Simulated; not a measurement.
# TiGa2: a trial structure relaxed, part 2 of 3

Aim: relax TiGa2 from this start, cuprite type (Pn-3m, No. 224), and see where it ends.

DFT r2SCAN, scalar-relativistic, plane waves, PAW. Earlier steps stand in the parts before.

### Step 3. Coarse relaxation


input.yaml reads:

```yaml
crystal:
  lattice:
    - [4.6151586285, 0.0, 0.0]
    - [0.0, 4.6151586285, 0.0]
    - [0.0, 0.0, 4.6151586285]
  atoms:
    - { symbol: Ti, position: [0.0, 0.0, 0.0] }
    - { symbol: Ti, position: [0.5, 0.5, 0.5] }
    - { symbol: Ga, position: [0.25, 0.25, 0.25] }
    - { symbol: Ga, position: [0.25, 0.75, 0.75] }
    - { symbol: Ga, position: [0.75, 0.75, 0.25] }
    - { symbol: Ga, position: [0.75, 0.25, 0.75] }
basis:
  ecutwfc: 500
kpoints:
  mp_grid: { grid: [4, 4, 4] }
hamiltonian:
  xc: r2scan
scf:
  occupations: { method: gaussian, width: 0.1 }
  lower_state_search: "off"
output:
  forces: true
  stress: true
  eigenvalues: true
relax:
  adjacent_minimum: "off"
  f_tol: 0.04
  max_steps: 70
  cell: { stress_tol: 0.4 }
```

Command:

```sh
dft run input.yaml --threads 1 --pin off --max-ram 2560MiB --backend cpu --events-out ev --progress --plain --runs-dir out
```

The log of the run:

```text
Warning: RAYON_NUM_THREADS=1 ignored (pool sized by the plan → 1); use --threads N
Engine: dft, aarch64-unknown-linux-gnu
Pseudopotentials: kind: paw
Pseudopotential: Ti, paw, valence charge 12, recommended cutoff 500 eV (meta_gga), Ti.paw
Pseudopotential: Ga, paw, valence charge 13, recommended cutoff 500 eV (meta_gga), Ga.paw
Functional definition: r2SCAN
  parameter k0 = 0.174
  parameter k1 = 0.065
  parameter a1 = 4.9479
  exchange = r2scan_x(k0 = k0, k1 = k1, a1 = a1)
  correlation = r2scan_c
Crystal: 6 atoms, lattice volume = 98.301 Å³
Basis set: ecut = 500 eV, 2517 PW (Γ), exchange–correlation on 144×144×144 points (64 copies of the dense FFT grid, shifted against one another)
Bands: 46, of which v1, the nominal top of the filled ones, is band 38 counted from 1 (37 counted from 0)
Symmetry: 48 space group operations
Space group: Pn-3m (ITA 224), of the structure as read, at distance tolerance 4.6e-5 Å
k-points: 10 of 64
Non-local potential: Ti, projectors of the file, l = 0: 3, l = 1: 2, l = 2: 3, l = 3: 1
Non-local potential: Ga, projectors of the file, l = 0: 2, l = 1: 2, l = 2: 3, l = 3: 1
PAW form: soft (Blöchl's): semilocal exchange-correlation on the pseudo side does not see the compensation charge
PAW frozen core: Ti, regenerated for the run's functional (the file was generated under x = pbe(κ = 0.804, μ = 0.2195149727645171), c = pbe(β = 0.06672455060314922))
PAW frozen core: Ga, regenerated for the run's functional (the file was generated under x = pbe(κ = 0.804, μ = 0.2195149727645171), c = pbe(β = 0.06672455060314922))
PAW one-centre angular grid: Ti, 590 points (default); XC on 160 Gauss nodes
PAW one-centre angular grid: Ga, 590 points (default); XC on 160 Gauss nodes
Initial density: superposition of atomic densities (neutral atoms: chi_scale 0, normalization atom), corrected by the library's trained network
Initial wavefunctions: pseudopotential atomic-orbital guess
Functional: x = r2scan, c = r2scan; τ floored in thin density (d = 2e-4 eV/Å³)
SCF iter   1: F=-20147.524519 eV  HF=-20148.168557 eV  |F-HF|=6.44e-1  |Δ(HF+E_count)|=         —  Δρ=2.63e-2  dr2=1.08e0  dr2_τ=1.27e-1  ethr=1.77e-3  ⟨swp⟩=5.3  Hψ=1553  notcnv=0
preconditioner: auto → Kerker (q_TF=auto, 2.614 Å⁻¹)  [metal: Δε(μ)=0.048 eV  Ē_g=13.370 eV  σ=0.100 eV  W_gap=0.26  n_scr=26 (ndim 8)  ℏωp=29.0 eV  f_vac=0.000  D(μ)=10.08/eV (n_scr^D=146)]
SCF iter   2: F=-20148.294974 eV  HF=-20148.291068 eV  |F-HF|=3.91e-3  |Δ(HF+E_count)|=   1.23e-1  Δρ=9.68e-3  dr2=7.73e-2  dr2_τ=2.07e-2  ethr=1.42e-3  ⟨swp⟩=3.4  Hψ=892  notcnv=0  defer=19
SCF iter   3: F=-20148.321572 eV  HF=-20148.316649 eV  |F-HF|=4.92e-3  |Δ(HF+E_count)|=   2.56e-2  Δρ=5.25e-3  dr2=3.21e-2  dr2_τ=7.69e-4  ethr=1.02e-4  ⟨swp⟩=3.0  Hψ=916  notcnv=0  defer=19
SCF iter   4: F=-20148.325930 eV  HF=-20148.328735 eV  |F-HF|=2.81e-3  |Δ(HF+E_count)|=   1.21e-2  Δρ=1.63e-3  dr2=3.84e-3  dr2_τ=3.90e-5  ethr=4.23e-5  ⟨swp⟩=2.0  Hψ=830  notcnv=0  defer=19
SCF iter   5: F=-20148.328805 eV  HF=-20148.328207 eV  |F-HF|=5.98e-4  |Δ(HF+E_count)|=   5.28e-4  Δρ=9.30e-4  dr2=6.03e-4  dr2_τ=1.40e-5  ethr=5.06e-6  ⟨swp⟩=2.0  Hψ=781  notcnv=0  defer=19
SCF iter   6: F=-20148.329034 eV  HF=-20148.328968 eV  |F-HF|=6.56e-5  |Δ(HF+E_count)|=   7.61e-4  Δρ=3.87e-4  dr2=1.77e-4  dr2_τ=4.09e-6  ethr=7.93e-7  ⟨swp⟩=2.0  Hψ=785  notcnv=0  defer=19
SCF iter   7: F=-20148.329143 eV  HF=-20148.329135 eV  |F-HF|=7.27e-6  |Δ(HF+E_count)|=   1.67e-4  Δρ=1.21e-4  dr2=1.17e-5  dr2_τ=4.60e-7  ethr=2.32e-7  ⟨swp⟩=2.0  Hψ=587  notcnv=0  defer=19
SCF iter   8: F=-20148.329138 eV  HF=-20148.329138 eV  |F-HF|=5.14e-9  |Δ(HF+E_count)|=   2.77e-6  Δρ=4.05e-5  dr2=1.75e-6  dr2_τ=3.28e-8  ethr=1.54e-8  ⟨swp⟩=2.6  Hψ=766  notcnv=0  defer=19
SCF iter   9: F=-20148.329139 eV  HF=-20148.329139 eV  |F-HF|=1.36e-7  |Δ(HF+E_count)|=   9.30e-7  Δρ=8.50e-6  dr2=7.66e-8  dr2_τ=5.69e-10  ethr=1.32e-10  ⟨swp⟩=8.1  Hψ=2013  notcnv=0
SCF 1 converged in 9 iterations: F = -20148.329139 eV  dr2 = 7.66e-8
relax step   1: F+E_penalty+E_count = -20148.32913933 eV  Δ(F+E_penalty+E_count) = +0.000e0 eV  max|allowed force component| = 4.626e-18 eV/Å  Δτ_max = 0.0000 Å  P = +73.488 GPa  Ω = 98.301 Å³  (9 SCF iters, dr2 threshold 1.00e-7 eV, accepted)
Crystal: 6 atoms, lattice volume = 113.390 Å³
Basis set: ecut = 500 eV, 2897 PW (Γ), exchange–correlation on 144×144×144 points (64 copies of the dense FFT grid, shifted against one another)
Initial density: handed on by an earlier stage of this run
Initial wavefunctions: those handed on with the density
iter 1 solved again at ethr=1.80e-3 eV; its pass at ethr=3.10e-3 eV (dr2=1.37e0 eV) is discarded
SCF iter   1: F=-20152.999895 eV  HF=-20152.895368 eV  |F-HF|=1.05e-1  |Δ(HF+E_count)|=         —  Δρ=2.58e-2  dr2=1.35e0  dr2_τ=7.19e-1  ethr=1.80e-3  ⟨swp⟩=1.0  Hψ=2521  notcnv=0
preconditioner: auto → Kerker (q_TF=auto, 2.552 Å⁻¹)  [metal: Δε(μ)=0.011 eV  Ē_g=13.361 eV  σ=0.100 eV  W_gap=0.06  n_scr=26 (ndim 8)  ℏωp=27.0 eV  f_vac=0.000  D(μ)=12.60/eV (n_scr^D=170)]
SCF iter   2: F=-20153.840141 eV  HF=-20153.857115 eV  |F-HF|=1.70e-2  |Δ(HF+E_count)|=   9.62e-1  Δρ=6.02e-3  dr2=5.36e-2  dr2_τ=1.36e-2  ethr=1.77e-3  ⟨swp⟩=3.0  Hψ=722  notcnv=0
SCF iter   3: F=-20153.858852 eV  HF=-20153.861402 eV  |F-HF|=2.55e-3  |Δ(HF+E_count)|=   4.29e-3  Δρ=3.67e-3  dr2=1.42e-2  dr2_τ=5.87e-4  ethr=7.05e-5  ⟨swp⟩=2.0  Hψ=964  notcnv=0  defer=1
SCF iter   4: F=-20153.863423 eV  HF=-20153.864186 eV  |F-HF|=7.62e-4  |Δ(HF+E_count)|=   2.78e-3  Δρ=1.62e-3  dr2=1.33e-3  dr2_τ=7.28e-5  ethr=1.86e-5  ⟨swp⟩=2.0  Hψ=928  notcnv=0  defer=1
SCF iter   5: F=-20153.864415 eV  HF=-20153.864308 eV  |F-HF|=1.07e-4  |Δ(HF+E_count)|=   1.22e-4  Δρ=5.97e-4  dr2=2.61e-4  dr2_τ=1.11e-5  ethr=1.75e-6  ⟨swp⟩=2.0  Hψ=796  notcnv=0  defer=1
SCF iter   6: F=-20153.864567 eV  HF=-20153.864542 eV  |F-HF|=2.52e-5  |Δ(HF+E_count)|=   2.34e-4  Δρ=2.16e-4  dr2=5.65e-5  dr2_τ=1.03e-6  ethr=3.44e-7  ⟨swp⟩=2.0  Hψ=768  notcnv=0  defer=1
SCF iter   7: F=-20153.864600 eV  HF=-20153.864593 eV  |F-HF|=6.43e-6  |Δ(HF+E_count)|=   5.17e-5  Δρ=7.68e-5  dr2=4.54e-6  dr2_τ=1.05e-7  ethr=7.44e-8  ⟨swp⟩=2.0  Hψ=824  notcnv=0  defer=1
SCF iter   8: F=-20153.864601 eV  HF=-20153.864602 eV  |F-HF|=1.67e-6  |Δ(HF+E_count)|=   9.00e-6  Δρ=3.58e-5  dr2=2.38e-6  dr2_τ=6.72e-8  ethr=7.89e-10  ⟨swp⟩=8.5  Hψ=2454  notcnv=0
SCF iter   9: F=-20153.864602 eV  HF=-20153.864602 eV  |F-HF|=2.06e-8  |Δ(HF+E_count)|=   4.20e-9  Δρ=8.44e-6  dr2=1.10e-7  dr2_τ=5.13e-9  ethr=7.89e-10  ⟨swp⟩=4.1  Hψ=1937  notcnv=0
SCF 2 converged in 9 iterations: F = -20153.864602 eV  dr2 = 1.10e-7
relax step   2: F+E_penalty+E_count = -20153.86460235 eV  Δ(F+E_penalty+E_count) = -5.535e0 eV  max|allowed force component| = 1.301e-17 eV/Å  Δτ_max = 0.0000 Å  P = +46.473 GPa  Ω = 113.390 Å³  energy of the carried Pulay correction = -7.378e-3 eV  (9 SCF iters, dr2 threshold 6.00e-7 eV, accepted)
Crystal: 6 atoms, lattice volume = 129.949 Å³
Basis set: ecut = 500 eV, 3287 PW (Γ), exchange–correlation on 144×144×144 points (64 copies of the dense FFT grid, shifted against one another)
iter 1 solved again at ethr=1.06e-3 eV; its pass at ethr=3.10e-3 eV (dr2=8.09e-1 eV) is discarded
SCF iter   1: F=-20157.145309 eV  HF=-20156.761769 eV  |F-HF|=3.84e-1  |Δ(HF+E_count)|=         —  Δρ=1.84e-2  dr2=7.90e-1  dr2_τ=5.71e-1  ethr=1.06e-3  ⟨swp⟩=2.3  Hψ=2874  notcnv=0
preconditioner: auto → Kerker (q_TF=auto, 2.495 Å⁻¹)  [metal: Δε(μ)=0.019 eV  Ē_g=12.904 eV  σ=0.100 eV  W_gap=0.11  n_scr=32 (ndim 8)  ℏωp=25.2 eV  f_vac=0.000  D(μ)=17.77/eV (n_scr^D=256)]
SCF iter   2: F=-20157.625881 eV  HF=-20157.645318 eV  |F-HF|=1.94e-2  |Δ(HF+E_count)|=   8.84e-1  Δρ=4.86e-3  dr2=4.46e-2  dr2_τ=6.44e-3  ethr=1.04e-3  ⟨swp⟩=3.0  Hψ=763  notcnv=0
SCF iter   3: F=-20157.651603 eV  HF=-20157.651801 eV  |F-HF|=1.98e-4  |Δ(HF+E_count)|=   6.48e-3  Δρ=2.94e-3  dr2=7.67e-3  dr2_τ=4.23e-4  ethr=5.87e-5  ⟨swp⟩=2.1  Hψ=822  notcnv=0
SCF iter   4: F=-20157.651359 eV  HF=-20157.653681 eV  |F-HF|=2.32e-3  |Δ(HF+E_count)|=   1.88e-3  Δρ=1.22e-3  dr2=3.23e-3  dr2_τ=1.43e-4  ethr=1.01e-5  ⟨swp⟩=2.0  Hψ=957  notcnv=0
SCF iter   5: F=-20157.652055 eV  HF=-20157.654138 eV  |F-HF|=2.08e-3  |Δ(HF+E_count)|=   4.57e-4  Δρ=1.23e-3  dr2=2.32e-3  dr2_τ=9.53e-5  ethr=4.25e-6  ⟨swp⟩=2.0  Hψ=874  notcnv=0
SCF iter   6: F=-20157.653849 eV  HF=-20157.653829 eV  |F-HF|=1.95e-5  |Δ(HF+E_count)|=   3.09e-4  Δρ=1.61e-4  dr2=2.83e-5  dr2_τ=6.83e-6  ethr=3.06e-6  ⟨swp⟩=3.0  Hψ=889  notcnv=0
SCF iter   7: F=-20157.653838 eV  HF=-20157.653843 eV  |F-HF|=5.42e-6  |Δ(HF+E_count)|=   1.42e-5  Δρ=9.65e-5  dr2=1.69e-5  dr2_τ=4.65e-7  ethr=3.72e-8  ⟨swp⟩=2.0  Hψ=846  notcnv=0
SCF iter   8: F=-20157.653846 eV  HF=-20157.653851 eV  |F-HF|=5.39e-6  |Δ(HF+E_count)|=   7.69e-6  Δρ=6.25e-5  dr2=4.49e-6  dr2_τ=1.14e-7  ethr=2.22e-8  ⟨swp⟩=2.0  Hψ=761  notcnv=0
SCF iter   9: F=-20157.653849 eV  HF=-20157.653851 eV  |F-HF|=1.99e-6  |Δ(HF+E_count)|=   3.77e-7  Δρ=3.76e-5  dr2=1.91e-6  dr2_τ=6.59e-8  ethr=5.90e-9  ⟨swp⟩=2.0  Hψ=749  notcnv=0
SCF iter  10: F=-20157.653850 eV  HF=-20157.653850 eV  |F-HF|=2.94e-8  |Δ(HF+E_count)|=   2.98e-7  Δρ=6.09e-6  dr2=4.09e-8  dr2_τ=7.60e-10  ethr=7.89e-10  ⟨swp⟩=5.0  Hψ=2541  notcnv=0
SCF 3 converged in 10 iterations: F = -20157.653850 eV  dr2 = 4.09e-8
relax step   3: F+E_penalty+E_count = -20157.65385033 eV  Δ(F+E_penalty+E_count) = -3.789e0 eV  max|allowed force component| = 4.626e-18 eV/Å  Δτ_max = 0.0000 Å  P = +28.539 GPa  Ω = 129.949 Å³  energy of the carried Pulay correction = -1.436e-2 eV  (10 SCF iters, dr2 threshold 6.00e-7 eV, accepted)
[... from here on, the SCF cycles and remarks between the steps are left out ...]
relax step   4: F+E_penalty+E_count = -20160.11774626 eV  Δ(F+E_penalty+E_count) = -2.464e0 eV  max|allowed force component| = 1.195e-17 eV/Å  Δτ_max = 0.0000 Å  P = +16.050 GPa  Ω = 148.046 Å³  energy of the carried Pulay correction = -2.094e-2 eV  (9 SCF iters, dr2 threshold 6.00e-7 eV, accepted)
relax step   5: F+E_penalty+E_count = -20161.51636562 eV  Δ(F+E_penalty+E_count) = -1.399e0 eV  max|allowed force component| = 3.373e-18 eV/Å  Δτ_max = 0.0000 Å  P = +7.418 GPa  Ω = 167.750 Å³  energy of the carried Pulay correction = -2.713e-2 eV  (10 SCF iters, dr2 threshold 6.00e-7 eV, accepted)
relax step   6: F+E_penalty+E_count = -20162.03556038 eV  Δ(F+E_penalty+E_count) = -5.192e-1 eV  max|allowed force component| = 3.759e-18 eV/Å  Δτ_max = 0.0000 Å  P = +0.608 GPa  Ω = 189.337 Å³  energy of the carried Pulay correction = -3.297e-2 eV  (8 SCF iters, dr2 threshold 6.00e-7 eV, accepted)
relax step   7: F+E_penalty+E_count = -20162.03892506 eV  Δ(F+E_penalty+E_count) = -3.365e-3 eV  max|allowed force component| = 2.072e-18 eV/Å  Δτ_max = 0.0000 Å  P = -0.038 GPa  Ω = 191.535 Å³  energy of the carried Pulay correction = -3.352e-2 eV  (6 SCF iters, dr2 threshold 6.00e-7 eV, accepted)
relax step   8: F+E_penalty+E_count = -20162.24869760 eV  Δ(F+E_penalty+E_count) = -2.098e-1 eV  max|allowed force component| = 1.831e-18 eV/Å  Δτ_max = 0.0000 Å  P = +2.031 GPa  Ω = 191.535 Å³  stress off target by 2.03e0 GPa  SCF on the basis re-selected at this cell (its energy is not comparable with the rows above)  (10 SCF iters)
relax step   9: F+E_penalty+E_count = -20162.30927239 eV  Δ(F+E_penalty+E_count) = -6.057e-2 eV  max|allowed force component| = 3.132e-18 eV/Å  Δτ_max = 0.0000 Å  P = +0.826 GPa  Ω = 198.615 Å³  energy of the carried Pulay correction = -1.963e-3 eV  (7 SCF iters, dr2 threshold 6.00e-7 eV, accepted)
relax step  10: F+E_penalty+E_count = -20162.32165916 eV  Δ(F+E_penalty+E_count) = -1.239e-2 eV  max|allowed force component| = 8.818e-18 eV/Å  Δτ_max = 0.0000 Å  P = +0.044 GPa  Ω = 203.778 Å³  energy of the carried Pulay correction = -3.398e-3 eV  (7 SCF iters, dr2 threshold 6.00e-7 eV, accepted)
iter 1 solved again at ethr=7.95e-8 eV; its pass at ethr=3.10e-3 eV (dr2=6.05e-5 eV) is discarded
SCF iter   1: F=-20162.325448 eV  HF=-20162.323295 eV  |F-HF|=2.15e-3  |Δ(HF+E_count)|=         —  Δρ=2.13e-4  dr2=6.45e-6  dr2_τ=1.33e-5  ethr=7.95e-8  ⟨swp⟩=2.9  Hψ=2870  notcnv=0
preconditioner: auto → Kerker (q_TF=auto, 2.315 Å⁻¹)  [metal: Δε(μ)=0.091 eV  Ē_g=11.796 eV  σ=0.100 eV  W_gap=0.46  n_scr=32 (ndim 8)  ℏωp=20.1 eV  f_vac=0.000  D(μ)=17.96/eV (n_scr^D=202)]
SCF iter   2: F=-20162.325432 eV  HF=-20162.324933 eV  |F-HF|=4.99e-4  |Δ(HF+E_count)|=   1.64e-3  Δρ=1.19e-4  dr2=4.21e-6  dr2_τ=6.10e-6  ethr=8.48e-9  ⟨swp⟩=2.0  Hψ=769  notcnv=0
SCF iter   3: F=-20162.325439 eV  HF=-20162.325426 eV  |F-HF|=1.27e-5  |Δ(HF+E_count)|=   4.93e-4  Δρ=1.82e-5  dr2=1.03e-7  dr2_τ=1.69e-7  ethr=5.54e-9  ⟨swp⟩=2.0  Hψ=769  notcnv=0
SCF iter   4: F=-20162.325439 eV  HF=-20162.325439 eV  |F-HF|=5.13e-7  |Δ(HF+E_count)|=   1.29e-5  Δρ=5.37e-6  dr2=2.78e-8  dr2_τ=7.78e-9  ethr=1.35e-10  ⟨swp⟩=2.0  Hψ=849  notcnv=0
SCF iter   5: F=-20162.325439 eV  HF=-20162.325439 eV  |F-HF|=1.74e-8  |Δ(HF+E_count)|=   5.32e-7  Δρ=3.05e-6  dr2=2.77e-8  dr2_τ=1.02e-9  ethr=3.66e-11  ⟨swp⟩=2.0  Hψ=769  notcnv=0
SCF iter   6: F=-20162.325439 eV  HF=-20162.325439 eV  |F-HF|=4.55e-8  |Δ(HF+E_count)|=   4.32e-8  Δρ=1.65e-6  dr2=3.14e-9  dr2_τ=5.52e-10  ethr=5.05e-12  ⟨swp⟩=3.0  Hψ=1663  notcnv=0
SCF 11 converged in 6 iterations: F = -20162.325439 eV  dr2 = 3.14e-9
relax step  11: F+E_penalty+E_count = -20162.32543919 eV  Δ(F+E_penalty+E_count) = -3.780e-3 eV  max|allowed force component| = 9.155e-18 eV/Å  Δτ_max = 0.0000 Å  P = +0.053 GPa  Ω = 203.778 Å³  stress off target by 5.33e-2 GPa  SCF on the basis re-selected at this cell (its energy is not comparable with the rows above)  (6 SCF iters)
basis re-selected at this cell: Δ(F+E_penalty+E_count) = -3.780e-3 eV, ΔP = +0.009 GPa vs the last step (what re-selecting the basis moved, of the pressure what is left beyond the Pulay correction that the steps carried, after the strain that the cell walked since its last selection, with what the two solves' SCF thresholds leave and, on support functions, any second-order correction that the steps lacked; it is no measure of the basis error at this ecutwfc). This SCF's stress stands 5.33e-2 GPa from its target on what of the cell is left free (relax.cell.stress_tol is 4.00e-1 GPa) and its largest allowed force component is 9.16e-18 eV/Å (relax.f_tol is 4.00e-2 eV/Å): within both
SCF converged after 6 iterations
Free energy (F): -20162.325439 eV
Harris-Foulkes:  -20162.325439 eV  (|F-HF|=4.55e-8)
Internal energy: -20162.235700 eV  (E = F + TS)
E sigma→0 (E₀):  -20162.280570 eV
Entropy (-TS):   -0.089739 eV (-14.956 meV/atom)
Fermi energy:    3.722734 eV
--- Per-component energies (eV) ---
  E_band       = -999.757664
  E_kinetic    = 995.246553
  E_local      = -12059.688786  (includes V_loc(G=0)·N_el)
  E_nonlocal   = 1705.759915
  E_hartree    = 5418.698898
  E_xc         = -428.932373
  E_vxc        = -495.112967  (∫ρ·V_xc dr)
  E_paw        = -10103.541476  (= ΣΔE_a)
  E_vpaw       = -2015.185345  (= ΣTr[D̂ρ^β])
  E_aug_tail   = 0.000023  (compensation charges beyond the density's cutoff)
  E_vtau       = 31.821633  (kinetic-family band-sum trace: ∫τ·v_τ [+ j·A + Jᵃ·Aᵃ] dr)
  E_ewald      = -5686.659260
  E_core_change = -3.119194  (= ΣΔE_core)
  E_smearing   = -0.089739  (= −TS)
  E_closure    = 0.000000  (closes the sum)
  Σ components = -20162.325439   (vs F -20162.325439, Δ=0.00e0)
--- Forces (eV/Å), atoms counted from 1 ---
  atom   1  Ti    -0.00000000    -0.00000000     0.00000000
  atom   2  Ti     0.00000000     0.00000000    -0.00000000
  atom   3  Ga     0.00000000     0.00000000     0.00000000
  atom   4  Ga    -0.00000000     0.00000000     0.00000000
  atom   5  Ga    -0.00000000     0.00000000     0.00000000
  atom   6  Ga     0.00000000    -0.00000000     0.00000000
  max |Σ_I F_I| component: 5.78e-19 eV/Å
--- Stress (GPa, compression-positive) ---
        0.053256       0.000000       0.000000
        0.000000       0.053256      -0.000000
        0.000000      -0.000000       0.053256
  P = ⅓ Tr σ = 0.0533 GPa (0.533 kbar)
--- Band table (eV; the first three rows and the last of 10) ---
  k-point 0: bands = ["-55.2866", "-55.2864", "-30.5233", "-30.5233", "-30.5233", "-30.5197", "-30.5197", "-30.5197", "-11.0181", "-11.0181", "-11.0131", "-11.0131", "-11.0131", "-11.0001", "-11.0001", "-11.0001", "-10.9309", "-10.9193", "-10.9193", "-10.9181", "-10.9181", "-10.9181", "-10.9087", "-10.9087", "-10.9087", "-10.8988", "-10.8988", "-10.8988", "-3.1840", "-0.8939", "-0.8939", "-0.8939", "2.0870", "2.6485", "2.6485", "3.6200", "3.6200", "3.6200", "4.9372", "4.9372", "4.9372", "5.1244", "5.1244", "5.9248", "5.9248", "5.9248"]
  k-point 1: bands = ["-55.2866", "-55.2864", "-30.5231", "-30.5231", "-30.5228", "-30.5202", "-30.5198", "-30.5198", "-11.0171", "-11.0154", "-11.0135", "-11.0116", "-11.0116", "-11.0027", "-11.0014", "-11.0014", "-10.9282", "-10.9189", "-10.9188", "-10.9165", "-10.9160", "-10.9160", "-10.9116", "-10.9092", "-10.9092", "-10.9020", "-10.9005", "-10.9005", "-2.9519", "-1.4118", "-0.8836", "-0.8836", "2.3730", "2.8898", "3.0151", "3.4350", "3.6295", "3.6295", "4.5288", "4.8533", "4.8533", "4.8914", "5.2066", "5.4721", "5.6207", "5.6207"]
  k-point 2: bands = ["-55.2865", "-55.2865", "-30.5230", "-30.5230", "-30.5215", "-30.5215", "-30.5200", "-30.5200", "-11.0150", "-11.0150", "-11.0095", "-11.0095", "-11.0090", "-11.0090", "-11.0033", "-11.0033", "-10.9221", "-10.9221", "-10.9169", "-10.9169", "-10.9118", "-10.9118", "-10.9114", "-10.9114", "-10.9094", "-10.9094", "-10.9025", "-10.9025", "-2.2983", "-2.2983", "-0.8732", "-0.8732", "2.9458", "2.9458", "3.5748", "3.5748", "3.6324", "3.6324", "3.8500", "3.8500", "4.8733", "4.8733", "5.2680", "5.2680", "5.4360", "5.4360"]
  k-point 9: bands = ["-55.2866", "-55.2864", "-30.5231", "-30.5231", "-30.5231", "-30.5199", "-30.5199", "-30.5199", "-11.0134", "-11.0134", "-11.0134", "-11.0100", "-11.0100", "-11.0100", "-11.0016", "-11.0016", "-10.9254", "-10.9214", "-10.9214", "-10.9177", "-10.9177", "-10.9177", "-10.9089", "-10.9089", "-10.9089", "-10.8997", "-10.8997", "-10.8997", "-1.6527", "-1.4487", "-1.4487", "-1.4487", "1.5325", "2.5659", "2.5659", "2.5659", "3.6986", "3.6986", "3.6986", "4.5465", "4.5465", "5.1843", "5.1843", "5.4919", "5.4919", "5.4919"]
--- Relaxed structure (9 steps of the walk, 9 accepted, 2 SCFs on fresh bases) ---
  F+E_penalty+E_count = -20162.32543919 eV   max|allowed force component| = 9.155e-18 eV/Å   (the final SCF, on the basis selected at the relaxed cell)
  cell:  # Å, volume = 203.7778 Å³
    - [5.884627103718887, 6.965446632200503e-33, -2.439511262890499e-33]
    - [4.911121358187452e-33, 5.884627103718887, 3.2098832406453934e-35]
    - [-1.9901276092001438e-33, 3.2098832406453934e-35, 5.884627103718887]
  atoms:
    - { symbol: Ti, position: [9.327928215370937e-36, -1.1399653416767242e-35, -2.3750197712120865e-35] }
    - { symbol: Ti, position: [0.5, 0.5, 0.5] }
    - { symbol: Ga, position: [0.25, 0.25, 0.25] }
    - { symbol: Ga, position: [0.25, 0.75, 0.75] }
    - { symbol: Ga, position: [0.75, 0.75, 0.25] }
    - { symbol: Ga, position: [0.75, 0.25, 0.75] }
```

Run time: 2.7 min. Hardware: 1 thread of Arm Neoverse V1, shared host; peak memory 0.86 GiB.

Step by step:

| step | energy from step 1 (eV/cell) | largest force component (eV/Å) | pressure (GPa) | volume (Å³) |
| --- | --- | --- | --- | --- |
| 1 | 0.0000 | 0.0000 | 73.49 | 98.30 |
| 2 | -5.5355 | 0.0000 | 46.47 | 113.39 |
| 3 | -9.3247 | 0.0000 | 28.54 | 129.95 |
| 4 | -11.7886 | 0.0000 | 16.05 | 148.05 |
| 5 | -13.1872 | 0.0000 | 7.42 | 167.75 |
| 6 | -13.7064 | 0.0000 | 0.61 | 189.34 |
| 7 | -13.7098 | 0.0000 | -0.04 | 191.53 |
| 8 | -13.9196 | 0.0000 | 2.03 | 191.53 |
| 9 | -13.9801 | 0.0000 | 0.83 | 198.62 |
| 10 | -13.9925 | 0.0000 | 0.04 | 203.78 |
| 11 | -13.9963 | 0.0000 | 0.05 | 203.78 |

Step 1 is the start. Steps 8, 11 each repeat the geometry before them on a plane-wave basis chosen anew, so the energy can jump there without any move.

|  | before | after | change |
| --- | --- | --- | --- |
| a (Å) | 4.615 | 5.885 | +27.5 % |
| b (Å) | 4.615 | 5.885 | +27.5 % |
| c (Å) | 4.615 | 5.885 | +27.5 % |
| volume (Å³/atom) | 16.38 | 33.96 | +107.3 % |
| shortest distance (Å) | 1.998 | 2.548 | +27.5 % |
| space group (0.01 Å) | Pn-3m | Pn-3m | same |

Forces and stress were held to the start's 48 operations: a distortion of lower symmetry was not tested.

[end of part 2 of 3]
